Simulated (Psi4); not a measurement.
# SF6 (sulfur hexafluoride): B3LYP/6-31G(d) (spherical functions)

What is the vertical ionisation energy of SF6 (sulfur hexafluoride) at B3LYP/6-31G* (spherical functions)? 

The calculation is run with Psi4 1.11.

2 further runs of the same task are left out: 2 set aside as unsound or not needed. Runs told in other sessions of the task aren't counted.

## (1) The structure to begin with

SF6 has 7 atoms, charge 0, and is taken as a singlet. As SMILES, `FS(F)(F)(F)(F)F`. The shape is that of a PBE0-D4/def2-TZVP optimisation.

Bond lengths: F1–S2 1.565 Å, S2–F3 1.565 Å, S2–F4 1.565 Å, S2–F5 1.565 Å, S2–F6 1.565 Å, S2–F7 1.565 Å. Some angles: F1–S2–F3 90.0°, F1–S2–F4 90.0°, F1–S2–F5 180.0°, F1–S2–F6 90.0°, F1–S2–F7 90.0°, F3–S2–F4 180.0°, F3–S2–F5 90.0°, F3–S2–F6 90.0°, F3–S2–F7 90.0°, F4–S2–F5 90.0°.

## (2) Energy and forces at B3LYP/6-31G(d) (spherical functions)

calc.in reads:

```
memory 2200 mb

molecule geom {
  0 1
  F     -0.566040    -1.308390     0.646140
  S      0.000000     0.000000     0.000000
  F      1.164640     0.012530     1.045590
  F     -1.164600    -0.012550    -1.045640
  F      0.565990     1.308430    -0.646120
  F     -0.879260     0.858880     0.969040
  F      0.879260    -0.858900    -0.969010
  symmetry c1
  no_reorient
  no_com
}

set reference rks
set puream true
set e_convergence 1e-09
set d_convergence 1e-08
set scf_type pk
set dft_radial_points 99
set dft_spherical_points 590

gradient('b3lyp/6-31G*')
print_variables()
```

Launch:

```sh
$ psi4 -i calc.in -o calc.out -n 1
```

calc.out:

```text
[...]
  Running in c1 symmetry.
[...]
  Nuclear repulsion =  565.564093798421709
[...]
  Multiplicity = 1
[...]
  Nalpha       = 35
  Nbeta        = 35
[...]
    Number of basis functions: 102
[...]
   @RKS iter   1:  -996.85359654967704    6.85517e-01   8.37633e-03 ADIIS/DIIS
[...]
   @RKS iter   9:  -997.09419128963691   -2.04636e-11   3.32998e-09 DIIS
[...]
    Orbital Energies [Eh]
    ---------------------
    Doubly Occupied:
       1A    -89.333175     2A    -24.757662     3A    -24.757638
       4A    -24.757630     5A    -24.757629     6A    -24.757567
       7A    -24.757562     8A     -8.335438     9A     -6.302020
      10A     -6.302020    11A     -6.302020    12A     -1.413393
      13A     -1.286263    14A     -1.286257    15A     -1.286257
      16A     -1.233240    17A     -1.233237    18A     -0.815496
      19A     -0.668448    20A     -0.668445    21A     -0.668443
      22A     -0.558951    23A     -0.558950    24A     -0.558948
      25A     -0.526101    26A     -0.526098    27A     -0.470551
      28A     -0.470550    29A     -0.470548    30A     -0.466111
      31A     -0.466110    32A     -0.466107    33A     -0.424821
      34A     -0.424821    35A     -0.424819
[...]
  @RKS Final Energy:  -997.09419128963691
   => Energetics <=
    Nuclear Repulsion Energy =            565.5640937984217089
    One-Electron Energy =               -2509.1074697165545331
    Two-Electron Energy =                1018.0950513259333547
    DFT Exchange-Correlation Energy =     -71.6458666974374125
    Empirical Dispersion Energy =           0.0000000000000000
    VV10 Nonlocal Energy =                  0.0000000000000000
    Total Energy =                       -997.0941912896369104
[...]
 Multipole Moments:
 ------------------------------------------------------------------------------------
     Multipole            Electronic (a.u.)      Nuclear  (a.u.)        Total (a.u.)
 ------------------------------------------------------------------------------------
 L = 1.  Multiply by 2.5417464519 to convert [e a0] to [Debye]
 Dipole X            :          0.0001814           -0.0001701            0.0000113
 Dipole Y            :         -0.0000091            0.0000000           -0.0000091
 Dipole Z            :          0.0000007            0.0000000            0.0000007
 Magnitude           :                                                    0.0000145
[...]
  -Total Gradient:
     Atom            X                  Y                   Z
    ------   -----------------  -----------------  -----------------
       1        0.010413387884     0.024124342211    -0.011883430074
       2        0.000003320520    -0.000004367317     0.000000332005
       3       -0.021482512408    -0.000224333029    -0.019282069586
       4        0.021486719867     0.000220099534     0.019273665716
       5       -0.010417912333    -0.024114613879     0.011883667890
       6        0.016199367262    -0.015795640415    -0.017866668462
       7       -0.016202373893     0.015794550118     0.017874551529
[...]
```

It took 28 s on 1 thread of Intel Xeon Platinum 8488C (Sapphire Rapids), shared host; peak memory 0.92 GiB.

## (3) The doublet cation: the energy at UB3LYP/6-31G(d) (spherical functions)

job.json reads:

```json
{
  "schema_name": "qcschema_input",
  "schema_version": 1,
  "molecule": {
    "schema_name": "qcschema_molecule",
    "schema_version": 2,
    "symbols": ["F", "S", "F", "F", "F", "F", "F"],
    "geometry": [-1.06966058, -2.47249876, 1.22102764, 0.0, 0.0, 0.0, 2.20085063, 0.02367827, 1.97587874, -2.20077504, -0.02371606, -1.97597322, 1.06956609, 2.47257435, -1.22098984, -1.66156059, 1.62304797, 1.8312202, 1.66156059, -1.62308577, -1.83116351],
    "molecular_charge": 1,
    "molecular_multiplicity": 2,
    "fix_symmetry": "c1"
  },
  "driver": "energy",
  "model": {
    "method": "b3lyp",
    "basis": "6-31G*"
  },
  "keywords": {
    "reference": "uks",
    "puream": true,
    "e_convergence": 1e-09,
    "d_convergence": 1e-08,
    "scf_type": "pk",
    "dft_radial_points": 99,
    "dft_spherical_points": 590,
    "maxiter": 100
  }
}
```

Launch:

```sh
$ psi4 --qcschema job.json -n 1 --memory 2200MB
```

stdout:

```text
[...]
  Running in c1 symmetry.
[...]
  Nuclear repulsion =  565.564094729426301
[...]
  Multiplicity = 2
[...]
  Nalpha       = 35
  Nbeta        = 34
[...]
    Number of basis functions: 102
[...]
   @UKS iter   1:  -996.34900660293852    1.19011e+00   7.41819e-03 DIIS/ADIIS
[...]
   @UKS iter  28:  -996.56214742233112   -1.05729e-11   6.16824e-09 DIIS
[...]
   @S^2 Observed:                7.525046420E-01
[...]
    Orbital Energies [Eh]
    ---------------------
    Alpha Occupied:
       1A    -89.615299     2A    -25.067037     3A    -25.067010
       4A    -25.067006     5A    -25.067005     6A    -25.066941
       7A    -25.066938     8A     -8.619244     9A     -6.585652
      10A     -6.585651    11A     -6.585621    12A     -1.707844
      13A     -1.582591    14A     -1.582586    15A     -1.582377
      16A     -1.530256    17A     -1.530253    18A     -1.099414
      19A     -0.953996    20A     -0.953991    21A     -0.952005
      22A     -0.855055    23A     -0.855052    24A     -0.843571
      25A     -0.811300    26A     -0.811297    27A     -0.770043
      28A     -0.769322    29A     -0.769320    30A     -0.755741
      31A     -0.753815    32A     -0.753811    33A     -0.731189
      34A     -0.717414    35A     -0.717411
[...]
  @UKS Final Energy:  -996.56214742233112
   => Energetics <=
    Nuclear Repulsion Energy =            565.5640947294263015
    One-Electron Energy =               -2488.9058790206768208
    Two-Electron Energy =                 997.9707643953555589
    DFT Exchange-Correlation Energy =     -71.1911275264362615
    Empirical Dispersion Energy =           0.0000000000000000
    VV10 Nonlocal Energy =                  0.0000000000000000
    Total Energy =                       -996.5621474223311225
  UHF NO Occupations:
  HONO-2 :   33  A 1.9996814
  HONO-1 :   34  A 1.9996813
[...]
 Multipole Moments:
 ------------------------------------------------------------------------------------
     Multipole            Electronic (a.u.)      Nuclear  (a.u.)        Total (a.u.)
 ------------------------------------------------------------------------------------
 L = 1.  Multiply by 2.5417464519 to convert [e a0] to [Debye]
 Dipole X            :         -0.0000036            0.0000021           -0.0000015
 Dipole Y            :         -0.0000004           -0.0000000           -0.0000004
 Dipole Z            :          0.0000011           -0.0000000            0.0000011
 Magnitude           :                                                    0.0000019
[...]
```

The result, in JSON:

```text
{
 "driver": "energy",
 "model": {
  "method": "b3lyp",
  "basis": "6-31G*"
 },
 "success": true,
 "return_result": -996.5621474223311,
 "properties": {
  "calcinfo_nbasis": 102,
  "calcinfo_nmo": 102,
  "calcinfo_nalpha": 35,
  "calcinfo_nbeta": 34,
  "calcinfo_natom": 7,
  "nuclear_repulsion_energy": 565.5640947294263,
  "return_energy": -996.5621474223311,
  "scf_one_electron_energy": -2488.905879020677,
  "scf_two_electron_energy": 997.9707643953556,
  "scf_xc_energy": -71.19112752643626,
  "scf_dipole_moment": [-1.4603491036435656e-06, -3.898218339237758e-07, 1.0843738126320446e-06],
  "scf_total_energy": -996.5621474223311,
  "scf_iterations": 28
 }
}
```

It took 57 s on 1 thread of Intel Xeon Platinum 8488C (Sapphire Rapids), shared host; peak memory 0.92 GiB.

## (4) What came out

At B3LYP/6-31G* (spherical functions):

```
                                          quantity          value
                         singlet SF6: total energy  -997.09419 Eh
                        singlet SF6: dipole moment         0.00 D
                          singlet SF6: HOMO energy      -11.56 eV
                          singlet SF6: LUMO energy       -1.21 eV
                        singlet SF6: HOMO–LUMO gap       10.35 eV
             singlet SF6: largest force on an atom     1.484 eV/Å
                      doublet cation: total energy  -996.56215 Eh
doublet cation: HOMO energy (highest over α and β)      -19.08 eV
 doublet cation: LUMO energy (lowest over α and β)      -17.40 eV
                              doublet cation: ⟨S²⟩          0.753
vertical ionisation energy (to the doublet cation)      14.478 eV
```

In words: The vertical ionisation energy comes to 14.48 eV (334 kcal/mol). The largest force (singlet SF6) is 1.48 eV/Å: the shape isn't a stationary point for this species at this level. The negative HOMO energy of the first species, 11.56 eV, lies 2.92 eV below that difference.
